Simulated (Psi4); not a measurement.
# DSD-PBEP86/def2-SVP (core potential, density fitting for correlation) run of C2H4Sn (SMILES [H][Sn]([H])([H])[C]#C)

Aim: the energy change on altering one bond length of C2H4Sn at DSD-PBEP86/def2-SVP (core potential, density fitting for correlation), from 2 runs. 

Program for the calculation: Psi4 1.11.

2 further runs of the same task are left out: 1 that didn't finish, 1 set aside as unsound or not needed.

## Step 1: The system as given

C2H4Sn: 7 atoms, total charge 0, spin state singlet. SMILES: `[H][Sn]([H])([H])[C]#C`. Geometry: a GFN2-xTB relaxation, a rough one for these elements and not checked as a minimum.

Bond lengths: Sn1–C2 2.060 Å, C2–C3 1.201 Å, C3–H4 1.053 Å, Sn1–H5 1.651 Å, Sn1–H6 1.651 Å, Sn1–H7 1.651 Å. Angles: Sn1–C2–C3 179.6°, C2–Sn1–H5 108.4°, C2–Sn1–H6 108.7°, C2–Sn1–H7 108.7°, C2–C3–H4 179.9°, H5–Sn1–H6 110.5°, H5–Sn1–H7 110.1°, H6–Sn1–H7 110.4°.

## Step 2: The energy at DSD-PBEP86/def2-SVP (core potential, density fitting for correlation)

Input file c2h4sn.json:

```json
{
 "schema_name": "qcschema_input",
 "schema_version": 1,
 "molecule": {
  "schema_name": "qcschema_molecule",
  "schema_version": 2,
  "symbols": ["Sn", "C", "C", "H", "H", "H", "H"],
  "geometry": [-0.01385169, -0.01156512, -2.17407321, -0.00285349, 0.00941084, 1.71804451, 0.01706423, 0.02656955, 3.98771897, 0.03781342, 0.03766224, 5.97680689, 2.94358859, -0.01662959, -3.16793688, -1.49995121, 2.53888484, -3.18479323, -1.48180984, -2.58433276, -3.15576704],
  "molecular_charge": 0,
  "molecular_multiplicity": 1,
  "fix_symmetry": "c1",
  "fix_com": true,
  "fix_orientation": true
 },
 "driver": "energy",
 "model": {
  "method": "dsd-pbep86",
  "basis": "def2-SVP"
 },
 "keywords": {
  "puream": true,
  "e_convergence": 1e-09,
  "d_convergence": 1e-08,
  "scf_type": "pk",
  "dft_radial_points": 99,
  "dft_spherical_points": 590,
  "num_frozen_docc": 6
 }
}
```

The run is started by

```console
$ psi4 --qcschema c2h4sn.json -n 1 --memory 1600MB
```

stdout (excerpt; [...] marks lines left out):

```text
[...]
    !!!  WARNING: ECP capability is in beta. Please check occupations closely.  !!!
[...]
  Running in c1 symmetry.
[...]
  Nuclear repulsion =  105.845549839753048
[...]
  Multiplicity = 1
[...]
  Nalpha       = 19
  Nbeta        = 19
[...]
    Number of basis functions: 74
[...]
   @RKS iter   1:  -291.81256367772431   -1.98288e+00   5.47216e-03 DIIS/ADIIS
[...]
   @RKS iter  11:  -291.90800179393125   -3.97904e-12   4.87211e-09 DIIS
[...]
    Orbital Energies [Eh]
    ---------------------
    Doubly Occupied:
       1A    -10.867960     2A    -10.855526     3A     -5.606842
       4A     -3.850538     5A     -3.848819     6A     -3.848809
       7A     -1.233427     8A     -1.230484     9A     -1.230463
      10A     -1.223756    11A     -1.223736    12A     -0.917071
      13A     -0.685593    14A     -0.639075    15A     -0.468778
      16A     -0.427750    17A     -0.427333    18A     -0.363709
      19A     -0.363630
[...]
  @RKS Final Energy:  -291.90800179393125
   => Energetics <=
    Nuclear Repulsion Energy =            105.8455498397530476
    One-Electron Energy =                -690.7129015397074454
    Two-Electron Energy =                 301.6964835571803860
    DFT Exchange-Correlation Energy =      -8.7371336511572597
    Empirical Dispersion Energy =           0.0000000000000000
    VV10 Nonlocal Energy =                  0.0000000000000000
    Total Energy =                       -291.9080017939312484
[...]
 Multipole Moments:
 ------------------------------------------------------------------------------------
     Multipole            Electronic (a.u.)      Nuclear  (a.u.)        Total (a.u.)
 ------------------------------------------------------------------------------------
 L = 1.  Multiply by 2.5417464519 to convert [e a0] to [Debye]
 Dipole X            :          0.2207520           -0.2198318            0.0009203
 Dipole Y            :          0.0661510           -0.0629656            0.0031854
 Dipole Z            :         17.0650233          -17.1267200           -0.0616967
 Magnitude           :                                                    0.0617858
[...]
```

The result, in JSON:

```text
{
 "driver": "energy",
 "model": {
  "method": "dsd-pbep86",
  "basis": "def2-SVP"
 },
 "success": true,
 "return_result": -292.106956566521,
 "properties": {
  "calcinfo_nbasis": 74,
  "calcinfo_nmo": 74,
  "calcinfo_nalpha": 19,
  "calcinfo_nbeta": 19,
  "calcinfo_natom": 7,
  "nuclear_repulsion_energy": 105.84554983975305,
  "return_energy": -292.106956566521,
  "scf_one_electron_energy": -690.7129015397074,
  "scf_two_electron_energy": 301.6964835571804,
  "scf_xc_energy": -8.73713365115726,
  "scf_dipole_moment": [0.0009202585582651635, 0.003185410913985054, -0.06169673633480954],
  "scf_total_energy": -291.90800179393125,
  "scf_iterations": 11
 }
}
```

Wall time 9.9 s (1 thread of Intel Xeon Platinum 8488C (Sapphire Rapids), shared host); peak memory 0.97 GiB.

## Step 3: The distorted shape at the same level

Input file c2h4sn.py:

```python
import psi4

psi4.set_memory(1600000000)
psi4.set_num_threads(1)
psi4.set_output_file('psi4.out', False)

molecule = psi4.geometry("""
0 1
Sn     0.228597    -0.411019    -0.990012
C      0.234417    -0.399919     1.069608
C      0.244957    -0.390839     2.270668
H      0.255937    -0.384969     3.323248
H      1.793607    -0.413699    -1.515942
H     -0.793740     1.343520    -1.685320
H     -0.548213    -1.772469    -1.509502
symmetry c1
""")

psi4.set_options({
    'basis': 'def2-SVP',
    'puream': True,
    'e_convergence': 1e-09,
    'd_convergence': 1e-08,
    'scf_type': 'pk',
    'dft_radial_points': 99,
    'dft_spherical_points': 590,
    'num_frozen_docc': 6,
})

E, wfn = psi4.energy('DSD-PBEP86', return_wfn=True)
print(f'total energy {E:.8f} hartree = {E * 27.211386:.5f} eV')
```

The run is started by

```console
$ python c2h4sn.py
```

psi4.out (excerpt; [...] marks lines left out):

```text
[...]
    !!!  WARNING: ECP capability is in beta. Please check occupations closely.  !!!
[...]
  Running in c1 symmetry.
[...]
  Nuclear repulsion =  103.979718286914434
[...]
  Multiplicity = 1
[...]
  Nalpha       = 19
  Nbeta        = 19
[...]
    Number of basis functions: 74
[...]
   @RKS iter   1:  -291.78089641067061   -2.04442e+00   5.46875e-03 ADIIS/DIIS
[...]
   @RKS iter  11:  -291.87720138564168   -1.23350e-11   5.29195e-09 DIIS
[...]
    Orbital Energies [Eh]
    ---------------------
    Doubly Occupied:
       1A    -10.875479     2A    -10.862625     3A     -5.621592
       4A     -3.864912     5A     -3.863817     6A     -3.863195
       7A     -1.246959     8A     -1.244339     9A     -1.241012
      10A     -1.237885    11A     -1.237701    12A     -0.923605
      13A     -0.687125    14A     -0.635970    15A     -0.472066
      16A     -0.435538    17A     -0.394131    18A     -0.370295
      19A     -0.354291
[...]
  @RKS Final Energy:  -291.87720138564168
   => Energetics <=
    Nuclear Repulsion Energy =            103.9797182869144336
    One-Electron Energy =                -686.6977035775180411
    Two-Electron Energy =                 299.5539095766031892
    DFT Exchange-Correlation Energy =      -8.7131256716413148
    Empirical Dispersion Energy =           0.0000000000000000
    VV10 Nonlocal Energy =                  0.0000000000000000
    Total Energy =                       -291.8772013856416834
[...]
 Multipole Moments:
 ------------------------------------------------------------------------------------
     Multipole            Electronic (a.u.)      Nuclear  (a.u.)        Total (a.u.)
 ------------------------------------------------------------------------------------
 L = 1.  Multiply by 2.5417464519 to convert [e a0] to [Debye]
 Dipole X            :          0.3566654           -0.1673353            0.1893301
 Dipole Y            :         -1.0752165            0.7557121           -0.3195043
 Dipole Z            :        -32.8127132           32.9354792            0.1227660
 Magnitude           :                                                    0.3911526
[...]
```

The script printed:

```text
total energy -292.07710059 hartree = -7947.82273 eV
```

It took 9.9 s on 1 thread of Intel Xeon Platinum 8488C (Sapphire Rapids), shared host; peak memory 0.96 GiB.

## Step 4: Outcome

At DSD-PBEP86/def2-SVP (core potential, density fitting for correlation), 6 core orbitals frozen:

| quantity | value |
| --- | --- |
| first shape: total energy | -292.10696 Eh |
| first shape: HOMO energy (SCF part's orbitals) | -9.89 eV |
| first shape: LUMO energy (SCF part's orbitals) | 2.40 eV |
| first shape: HOMO–LUMO gap (SCF part's orbitals) | 12.30 eV |
| distorted shape: total energy | -292.07710 Eh |
| distorted shape: HOMO energy (SCF part's orbitals) | -9.64 eV |
| distorted shape: LUMO energy (SCF part's orbitals) | 0.99 eV |
| distorted shape: HOMO–LUMO gap (SCF part's orbitals) | 10.63 eV |
| energy change with the Sn1–H6 bond stretched from 1.651 to 2.146 Å | 0.812 eV |

**Reading.** With the Sn1–H6 bond stretched from 1.651 to 2.146 Å the energy rises by 0.81 eV (78.4 kJ/mol). The first shape isn't relaxed at this level, so the change isn't measured from a minimum.
